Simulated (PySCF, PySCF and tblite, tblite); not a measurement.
# C8H11N: conformers and averaged spectra

Aim: find the conformers of C8H11N (`CCc1ccccc1N`), weigh them, and average their properties.

Computed with tblite 0.8.0 (tight binding) and PySCF 2.14.0 (DFT, with response routines of our own); each step states its level. Atoms count from 0 throughout.

## 1. The molecule as given

20 atoms, charge 0, multiplicity 1; geometry from: MMFF94s geometry.

Bonds of the start (Å): C0–C1 1.54, C0–H10 1.10, C0–H11 1.08, C0–H9 1.10, C1–C2 1.50, C1–H12 1.08, C1–H13 1.10, C2–C3 1.40, C2–C7 1.42, C3–C4 1.39, C3–H14 1.09, C4–C5 1.39, C4–H15 1.09, C5–C6 1.40, C5–H16 1.08, C6–C7 1.41, C6–H17 1.08, C7–N8 1.38, N8–H18 1.02, N8–H19 1.01.

## 2. GFN2-xTB relaxation, conformer 1

What the job is given:

```
{"job": {"xc": "GFN2-xTB", "basis": "xTB", "kind": "relax"}, "charge": 0, "multiplicity": 1}
C      2.363700    -0.537300     0.761200
C      1.472800    -0.812500    -0.458300
C      0.055100    -0.390000    -0.221000
C     -0.878900    -1.345800     0.207800
C     -2.214700    -1.023400     0.444500
C     -2.649200     0.280100     0.215700
C     -1.734700     1.252600    -0.214400
C     -0.377400     0.944800    -0.411400
N      0.472100     1.932200    -0.871900
H      2.381600     0.533400     1.001000
H      1.983500    -1.063000     1.647300
H      3.376300    -0.871300     0.573300
H      1.881400    -0.323800    -1.328600
H      1.513900    -1.891500    -0.675600
H     -0.559700    -2.370000     0.388000
H     -2.917900    -1.779000     0.785200
H     -3.684300     0.549400     0.381500
H     -2.094800     2.255700    -0.382300
H      0.138800     2.892500    -0.923800
H      1.467200     1.777700    -0.921100
```

Command:

```console
$ OMP_NUM_THREADS=1 python ens_run.py task.json out
```

One launch serves the whole session.

What it wrote:

```text
step      E/eV     max force
  0    -697.86926    0.936
  1    -697.90370    0.415
  2    -697.91535    0.278
  3    -697.92588    0.145
  4    -697.92889    0.152
  5    -697.93238    0.166
  6    -697.93511    0.165
  7    -697.93858    0.171
  8    -697.94106    0.149
  9    -697.94309    0.128
 10    -697.94526    0.131
 11    -697.94789    0.130
 12    -697.95035    0.140
 13    -697.95204    0.105
 14    -697.95284    0.063
 15    -697.95333    0.050
 16    -697.95381    0.045
 17    -697.95420    0.039
 18    -697.95420    0.039
 19    -697.95436    0.031
 20    -697.95463    0.027
 21    -697.95473    0.035
 22    -697.95506    0.053
 23    -697.95534    0.042
 24    -697.95553    0.030
 25    -697.95570    0.031
 26    -697.95588    0.033
 27    -697.95606    0.035
 28    -697.95625    0.031
 29    -697.95645    0.029
 30    -697.95664    0.033
 31    -697.95678    0.030
 32    -697.95687    0.019
 33    -697.95692    0.014
 34    -697.95697    0.013
 35    -697.95700    0.012
 36    -697.95702    0.009
 37    -697.95703    0.007
 38    -697.95704    0.009
 39    -697.95705    0.008
 40    -697.95706    0.006
 41    -697.95707    0.006
 42    -697.95707    0.006
 43    -697.95708    0.006
 44    -697.95708    0.006
 45    -697.95709    0.006
 46    -697.95709    0.006
 47    -697.95710    0.005
 48    -697.95710    0.004
 49    -697.95711    0.005
 50    -697.95711    0.006
 51    -697.95712    0.009
 52    -697.95713    0.009
 53    -697.95714    0.007
 54    -697.95715    0.008
 55    -697.95717    0.008
 56    -697.95718    0.010
 57    -697.95719    0.006
 58    -697.95719    0.005
 59    -697.95720    0.004
 60    -697.95720    0.004
```

The energy fell by 0.088 eV, and the atoms moved 0.06 Å (root mean square).

**GFN2-xTB relaxation, conformer 2**

What the job is given:

```
{"job": {"xc": "GFN2-xTB", "basis": "xTB", "kind": "relax"}, "charge": 0, "multiplicity": 1}
C      2.527500    -0.965600    -0.546000
C      1.644600     0.212400    -0.109100
C      0.161300    -0.025500    -0.011500
C     -0.421100    -1.264500    -0.324700
C     -1.801100    -1.474200    -0.239300
C     -2.639000    -0.426100     0.118200
C     -2.084400     0.822300     0.420800
C     -0.693800     1.038600     0.381900
N     -0.212000     2.301400     0.661200
H      3.566800    -0.661000    -0.562700
H      2.428300    -1.811900     0.141200
H      2.244800    -1.303900    -1.549200
H      1.997000     0.524600     0.900800
H      1.833200     1.034500    -0.799900
H      0.193200    -2.106300    -0.613200
H     -2.222800    -2.444600    -0.473600
H     -3.707900    -0.569400     0.172100
H     -2.753600     1.625100     0.702900
H      0.774200     2.484200     0.721600
H     -0.840300     3.020800     1.005500
```

What it wrote:

```text
step      E/eV     max force
  0    -697.81125    0.926
  1    -697.84434    0.433
  2    -697.85492    0.251
  3    -697.86741    0.162
  4    -697.87095    0.157
  5    -697.87527    0.180
  6    -697.88038    0.210
  7    -697.88590    0.207
  8    -697.88970    0.176
  9    -697.89282    0.175
 10    -697.89655    0.170
 11    -697.90062    0.193
 12    -697.90400    0.156
 13    -697.90589    0.076
 14    -697.90680    0.074
 15    -697.90747    0.061
 16    -697.90804    0.069
 17    -697.90843    0.040
 18    -697.90843    0.040
 19    -697.90860    0.041
 20    -697.90902    0.040
 21    -697.90915    0.041
 22    -697.90958    0.044
 23    -697.90984    0.041
 24    -697.91008    0.041
 25    -697.91029    0.040
 26    -697.91052    0.039
 27    -697.91072    0.039
 28    -697.91093    0.036
 29    -697.91114    0.034
 30    -697.91133    0.031
 31    -697.91147    0.023
 32    -697.91156    0.020
 33    -697.91165    0.019
 34    -697.91174    0.020
 35    -697.91181    0.019
 36    -697.91187    0.018
 37    -697.91193    0.019
 38    -697.91199    0.018
 39    -697.91204    0.013
 40    -697.91207    0.012
 41    -697.91209    0.011
 42    -697.91211    0.013
 43    -697.91214    0.012
 44    -697.91216    0.014
 45    -697.91218    0.013
 46    -697.91219    0.011
 47    -697.91221    0.010
 48    -697.91223    0.010
 49    -697.91225    0.009
 50    -697.91226    0.009
 51    -697.91228    0.011
 52    -697.91230    0.010
 53    -697.91232    0.007
 54    -697.91232    0.007
 55    -697.91233    0.007
 56    -697.91234    0.008
 57    -697.91235    0.006
 58    -697.91235    0.006
 59    -697.91236    0.006
 60    -697.91237    0.006
 61    -697.91237    0.007
 62    -697.91238    0.008
 63    -697.91239    0.008
 64    -697.91240    0.009
 65    -697.91241    0.009
 66    -697.91242    0.009
 67    -697.91243    0.007
 68    -697.91243    0.006
 69    -697.91244    0.006
 70    -697.91245    0.007
 71    -697.91245    0.006
 72    -697.91246    0.006
 73    -697.91247    0.007
 74    -697.91247    0.007
 75    -697.91248    0.006
 76    -697.91249    0.006
 77    -697.91249    0.005
 78    -697.91250    0.004
```

The energy fell by 0.101 eV, and the atoms moved 0.07 Å (root mean square).

## 3. Shieldings, conformer 1: PBE0/pcSseg-1 in chloroform

What the job is given:

```
{"job": {"xc": "PBE0", "basis": "pcSseg-1", "solvent": "chloroform", "kind": "nmr", "pop": true}, "charge": 0, "multiplicity": 1}
C      2.335964    -0.517368     0.755566
C      1.471145    -0.814009    -0.472557
C      0.039092    -0.406483    -0.245626
C     -0.877513    -1.339938     0.210785
C     -2.199481    -1.006810     0.448893
C     -2.620961     0.291999     0.225693
C     -1.722877     1.240439    -0.220551
C     -0.387936     0.912880    -0.456715
N      0.467355     1.875534    -0.967960
H      2.315116     0.541537     1.006476
H      1.964293    -1.070635     1.615087
H      3.368846    -0.808617     0.575933
H      1.876064    -0.300694    -1.347518
H      1.507667    -1.886181    -0.675108
H     -0.545330    -2.355131     0.379084
H     -2.893133    -1.754532     0.802720
H     -3.649579     0.569779     0.403579
H     -2.049090     2.257401    -0.392126
H      0.147382     2.826132    -0.871164
H      1.447826     1.755375    -0.777527
```

What it wrote:

```text
coarse grid: 16576 points
cycle   1  E = -365.6453822091  dE =  1.447e+00  |g| = 4.634e-01  |ddm| = 4.287e+00
cycle   2  E = -365.6474936889  dE = -2.111e-03  |g| = 4.746e-01  |ddm| = 9.708e-01
cycle   3  E = -365.7038705483  dE = -5.638e-02  |g| = 5.120e-02  |ddm| = 4.359e-01
cycle   4  E = -365.7041942889  dE = -3.237e-04  |g| = 3.632e-02  |ddm| = 8.083e-02
cycle   5  E = -365.7045424863  dE = -3.482e-04  |g| = 5.946e-03  |ddm| = 4.347e-02
cycle   6  E = -365.7045505087  dE = -8.022e-06  |g| = 2.222e-03  |ddm| = 7.524e-03
final grid: 159752 points
cycle   7  E = -365.7562766917  dE = -4.754e-05  |g| = 9.550e-03  |ddm| = 5.934e-02
cycle   8  E = -365.7562704709  dE =  6.221e-06  |g| = 1.095e-02  |ddm| = 1.885e-02
cycle   9  E = -365.7562990607  dE = -2.859e-05  |g| = 1.362e-03  |ddm| = 9.995e-03
cycle  10  E = -365.7562995386  dE = -4.780e-07  |g| = 2.840e-04  |ddm| = 1.521e-03
cycle  11  E = -365.7562995574  dE = -1.874e-08  |g| = 1.041e-04  |ddm| = 3.365e-04
cycle  12  E = -365.7562995599  dE = -2.569e-09  |g| = 2.409e-05  |ddm| = 1.283e-04
cycle  13  E = -365.7562995601  dE = -1.319e-10  |g| = 5.363e-06  |ddm| = 2.858e-05
converged SCF energy = -365.7562995601

GIAO shielding tensors (ppm)
atom      isotropic    diamagn.    paramagn.     s11        s22        s33       span
  0 C      169.553     247.441     -77.888    154.363    167.904    186.391     32.028
  1 C      157.917     245.678     -87.761    145.748    155.684    172.319     26.571
  2 C       54.742     260.837    -206.095    -21.794     15.509    170.512    192.306
  3 C       51.322     250.904    -199.582    -53.414     46.602    160.778    214.192
  4 C       65.043     254.359    -189.316    -38.763     57.047    176.846    215.610
  5 C       54.222     254.180    -199.958    -55.277     41.988    175.954    231.231
  6 C       68.518     253.718    -185.200    -20.362     63.448    162.468    182.831
  7 C       36.804     251.276    -214.473    -51.129      9.996    151.544    202.673
  8 N      194.290     320.724    -126.434    165.140    175.034    242.696     77.556
  9 H       30.631      31.081      -0.451     25.252     31.077     35.563     10.310
 10 H       30.681      30.300       0.381     26.089     29.717     36.237     10.147
 11 H       30.409      28.127       2.282     26.305     26.691     38.232     11.927
 12 H       29.066      31.663      -2.597     25.333     28.656     33.208      7.875
 13 H       29.121      31.071      -1.950     24.296     28.005     35.062     10.766
 14 H       24.268      33.125      -8.856     20.583     23.362     28.859      8.276
 15 H       24.740      30.645      -5.905     21.392     25.915     26.914      5.522
 16 H       24.286      29.810      -5.524     21.027     25.244     26.587      5.560
 17 H       24.766      31.600      -6.834     20.815     24.878     28.606      7.791
 18 H       27.814      31.983      -4.169     20.677     26.333     36.431     15.754
 19 H       27.909      34.167      -6.257     19.606     29.014     35.108     15.502
```

Run time: 40 s. Hardware: 1 thread of Arm Neoverse V2, shared host; peak memory 1.1 GiB.

This run: HOMO -5.85 eV, LUMO 0.03 eV; dipole 2.29 D.

## 4. Shieldings, conformer 2: PBE0/pcSseg-1 in chloroform

What the job is given:

```
{"job": {"xc": "PBE0", "basis": "pcSseg-1", "solvent": "chloroform", "kind": "nmr", "pop": false}, "charge": 0, "multiplicity": 1}
C      2.487176    -0.953510    -0.554740
C      1.638925     0.228648    -0.103690
C      0.153741    -0.028719    -0.024059
C     -0.411567    -1.263885    -0.291379
C     -1.781126    -1.465201    -0.226415
C     -2.612896    -0.414377     0.111679
C     -2.070976     0.824599     0.391534
C     -0.695369     1.033896     0.330626
N     -0.189784     2.307827     0.546610
H      3.532939    -0.655880    -0.601248
H      2.402275    -1.783383     0.143046
H      2.186123    -1.290750    -1.543510
H      1.993769     0.550015     0.883722
H      1.802098     1.062809    -0.794040
H      0.220587    -2.095051    -0.560628
H     -2.192622    -2.439860    -0.441958
H     -3.682317    -0.557122     0.163410
H     -2.714620     1.651414     0.660040
H      0.753010     2.360290     0.896858
H     -0.824516     2.938918     1.011105
```

What it wrote:

```text
coarse grid: 16576 points
cycle   1  E = -365.6452737979  dE =  1.450e+00  |g| = 4.653e-01  |ddm| = 4.331e+00
cycle   2  E = -365.6463591898  dE = -1.085e-03  |g| = 4.808e-01  |ddm| = 9.910e-01
cycle   3  E = -365.7039734051  dE = -5.761e-02  |g| = 5.742e-02  |ddm| = 4.615e-01
cycle   4  E = -365.7044534102  dE = -4.800e-04  |g| = 3.771e-02  |ddm| = 9.052e-02
cycle   5  E = -365.7048334294  dE = -3.800e-04  |g| = 5.351e-03  |ddm| = 4.491e-02
cycle   6  E = -365.7048395827  dE = -6.153e-06  |g| = 2.231e-03  |ddm| = 6.792e-03
final grid: 159752 points
cycle   7  E = -365.7562388033  dE = -5.795e-05  |g| = 1.003e-02  |ddm| = 7.142e-02
cycle   8  E = -365.7562333659  dE =  5.437e-06  |g| = 1.133e-02  |ddm| = 1.929e-02
cycle   9  E = -365.7562631341  dE = -2.977e-05  |g| = 1.254e-03  |ddm| = 1.011e-02
cycle  10  E = -365.7562635228  dE = -3.888e-07  |g| = 3.071e-04  |ddm| = 1.401e-03
cycle  11  E = -365.7562635444  dE = -2.154e-08  |g| = 1.152e-04  |ddm| = 3.618e-04
cycle  12  E = -365.7562635475  dE = -3.152e-09  |g| = 2.775e-05  |ddm| = 1.431e-04
cycle  13  E = -365.7562635477  dE = -1.743e-10  |g| = 6.565e-06  |ddm| = 3.559e-05
converged SCF energy = -365.7562635477

GIAO shielding tensors (ppm)
atom      isotropic    diamagn.    paramagn.     s11        s22        s33       span
  0 C      174.850     246.694     -71.844    170.146    171.662    182.742     12.596
  1 C      161.464     247.416     -85.953    155.933    159.135    169.324     13.391
  2 C       56.925     261.429    -204.504    -21.099     21.832    170.041    191.140
  3 C       56.813     251.337    -194.524    -51.415     42.452    179.403    230.819
  4 C       65.370     253.791    -188.421    -39.404     57.919    177.596    217.000
  5 C       54.798     254.642    -199.844    -55.641     43.408    176.627    232.268
  6 C       69.281     254.114    -184.833    -19.277     64.865    162.255    181.532
  7 C       35.530     251.187    -215.657    -54.644     10.442    150.793    205.438
  8 N      192.658     319.593    -126.935    162.375    183.977    231.623     69.248
  9 H       30.114      27.185       2.928     24.724     28.129     37.488     12.764
 10 H       30.187      30.263      -0.076     25.838     28.294     36.429     10.591
 11 H       30.273      30.235       0.038     25.937     28.394     36.488     10.552
 12 H       29.292      31.620      -2.327     23.115     30.117     34.644     11.529
 13 H       29.227      31.551      -2.324     23.065     30.354     34.262     11.197
 14 H       24.285      34.271      -9.986     19.557     23.083     30.215     10.658
 15 H       24.657      30.872      -6.214     21.018     25.831     27.124      6.106
 16 H       24.238      29.864      -5.626     20.856     25.222     26.634      5.779
 17 H       24.730      31.494      -6.764     20.592     25.011     28.587      7.995
 18 H       28.031      33.687      -5.656     19.831     28.933     35.329     15.498
 19 H       27.844      31.304      -3.460     20.503     26.379     36.650     16.147
```

It took 37 s on 1 thread of Arm Neoverse V2, shared host; peak memory 1.1 GiB.

Key values: HOMO -5.85 eV, LUMO 0.12 eV; dipole 2.33 D.

## 5. Couplings, conformer 1: B3LYP/6-31G*+pcJ-1

What the job is given:

```
{"job": {"xc": "B3LYP", "basis": {"default": "6-31G*", "H": "pcJ-1"}, "nuclei": ["H", "F", "P", "Si", "B"], "kind": "j"}, "charge": 0, "multiplicity": 1}
C      2.335964    -0.517368     0.755566
C      1.471145    -0.814009    -0.472557
C      0.039092    -0.406483    -0.245626
C     -0.877513    -1.339938     0.210785
C     -2.199481    -1.006810     0.448893
C     -2.620961     0.291999     0.225693
C     -1.722877     1.240439    -0.220551
C     -0.387936     0.912880    -0.456715
N      0.467355     1.875534    -0.967960
H      2.315116     0.541537     1.006476
H      1.964293    -1.070635     1.615087
H      3.368846    -0.808617     0.575933
H      1.876064    -0.300694    -1.347518
H      1.507667    -1.886181    -0.675108
H     -0.545330    -2.355131     0.379084
H     -2.893133    -1.754532     0.802720
H     -3.649579     0.569779     0.403579
H     -2.049090     2.257401    -0.392126
H      0.147382     2.826132    -0.871164
H      1.447826     1.755375    -0.777527
```

What it wrote:

```text
coarse grid: 16576 points
cycle   1  E = -366.2304593576  dE =  1.388e+00  |g| = 5.605e-01  |ddm| = 4.167e+00
cycle   2  E = -366.2144910908  dE =  1.597e-02  |g| = 6.209e-01  |ddm| = 1.241e+00
cycle   3  E = -366.3169066806  dE = -1.024e-01  |g| = 7.006e-02  |ddm| = 6.810e-01
cycle   4  E = -366.3175706787  dE = -6.640e-04  |g| = 4.888e-02  |ddm| = 1.201e-01
cycle   5  E = -366.3182391025  dE = -6.684e-04  |g| = 8.199e-03  |ddm| = 6.020e-02
cycle   6  E = -366.3182554925  dE = -1.639e-05  |g| = 3.122e-03  |ddm| = 1.185e-02
cycle   7  E = -366.3182578353  dE = -2.343e-06  |g| = 5.027e-04  |ddm| = 3.146e-03
final grid: 159752 points
cycle   8  E = -366.2459928970  dE = -5.242e-05  |g| = 7.522e-03  |ddm| = 4.235e-02
cycle   9  E = -366.2459898792  dE =  3.018e-06  |g| = 8.347e-03  |ddm| = 1.520e-02
cycle  10  E = -366.2460078693  dE = -1.799e-05  |g| = 5.501e-04  |ddm| = 8.125e-03
cycle  11  E = -366.2460079161  dE = -4.687e-08  |g| = 3.508e-04  |ddm| = 9.351e-04
cycle  12  E = -366.2460079485  dE = -3.237e-08  |g| = 8.395e-05  |ddm| = 4.240e-04
cycle  13  E = -366.2460079503  dE = -1.738e-09  |g| = 2.913e-05  |ddm| = 1.130e-04
cycle  14  E = -366.2460079505  dE = -2.141e-10  |g| = 5.498e-06  |ddm| = 3.369e-05
converged SCF energy = -366.2460079505

Indirect spin-spin couplings (Hz)
  i      j    bonds     total        FC       PSO       DSO        SD
  9 H   10 H    2    -14.243   -13.826     1.949    -2.365         -
  9 H   11 H    2    -13.179   -12.709     2.093    -2.563         -
  9 H   12 H    3      3.824     3.874     0.345    -0.395         -
  9 H   13 H    3     15.565    16.419     1.855    -2.708         -
  9 H   14 H    5     -0.230     0.035     0.617    -0.882         -
  9 H   15 H    6     -0.301    -0.018     0.544    -0.827         -
  9 H   16 H    7     -0.224     0.032     0.461    -0.717         -
  9 H   17 H    6     -0.179    -0.023     0.283    -0.440         -
  9 H   19 H    6      0.697    -0.273    -2.330     3.300         -
 10 H   11 H    2    -13.390   -12.872     2.129    -2.647         -
 10 H   12 H    3     14.973    15.817     1.858    -2.702         -
 10 H   13 H    3      5.205     5.218     0.266    -0.279         -
 10 H   14 H    5      0.384     0.048    -0.715     1.051         -
 10 H   16 H    7     -0.212     0.032     0.435    -0.680         -
 10 H   17 H    6     -0.293    -0.012     0.549    -0.829         -
 10 H   18 H    6     -0.389    -0.032     0.784    -1.142         -
 10 H   19 H    6     -0.193    -0.059     0.286    -0.420         -
 11 H   12 H    3      4.093     4.133     0.273    -0.312         -
 11 H   13 H    3      3.425     3.513     0.324    -0.411         -
 11 H   14 H    5     -0.268    -0.100     0.456    -0.624         -
 11 H   16 H    7     -0.446    -0.140     0.641    -0.947         -
 11 H   17 H    6     -0.215     0.091     0.677    -0.983         -
 11 H   18 H    6     -0.306     0.029     0.799    -1.134         -
 12 H   13 H    2    -13.657   -13.423     1.668    -1.902         -
 12 H   14 H    4     -0.728    -0.342     0.898    -1.284         -
 12 H   16 H    6     -0.767    -0.378     0.747    -1.137         -
 12 H   18 H    5     -0.422    -0.024     1.018    -1.416         -
 12 H   19 H    5      0.702    -0.311    -2.204     3.217         -
 13 H   16 H    6     -0.583    -0.202     0.730    -1.112         -
 13 H   18 H    5     -0.330     0.229     1.251    -1.810         -
 13 H   19 H    5     -0.270    -0.004     0.696    -0.962         -
 14 H   15 H    3      8.397     8.581     0.099    -0.283         -
 14 H   16 H    4      0.587     1.233     1.185    -1.831         -
 14 H   17 H    5     -0.267     0.384     1.192    -1.843         -
 14 H   18 H    5      0.258     0.782     1.082    -1.606         -
 14 H   19 H    5     -0.234     0.116     0.771    -1.121         -
 15 H   16 H    3      8.390     8.619     0.220    -0.449         -
 15 H   17 H    4      0.329     0.986     1.182    -1.839         -
 15 H   18 H    6     -0.445    -0.013     0.853    -1.285         -
 15 H   19 H    6     -0.618    -0.155     0.853    -1.316         -
 16 H   17 H    3      8.809     9.006     0.108    -0.304         -
 16 H   18 H    5     -0.165     0.107     0.580    -0.852         -
 17 H   18 H    4      0.401    -0.305    -1.382     2.088         -
 17 H   19 H    4     -0.587     0.085     1.313    -1.985         -
 18 H   19 H    2     -0.939    -0.601     4.679    -5.017         -
```

Wall time 62 s (1 thread of Arm Neoverse V2, shared host); peak memory 1.1 GiB.

Key values: HOMO -5.29 eV, LUMO 0.32 eV; dipole 1.67 D.

(Part 1 of 2 ends here.)
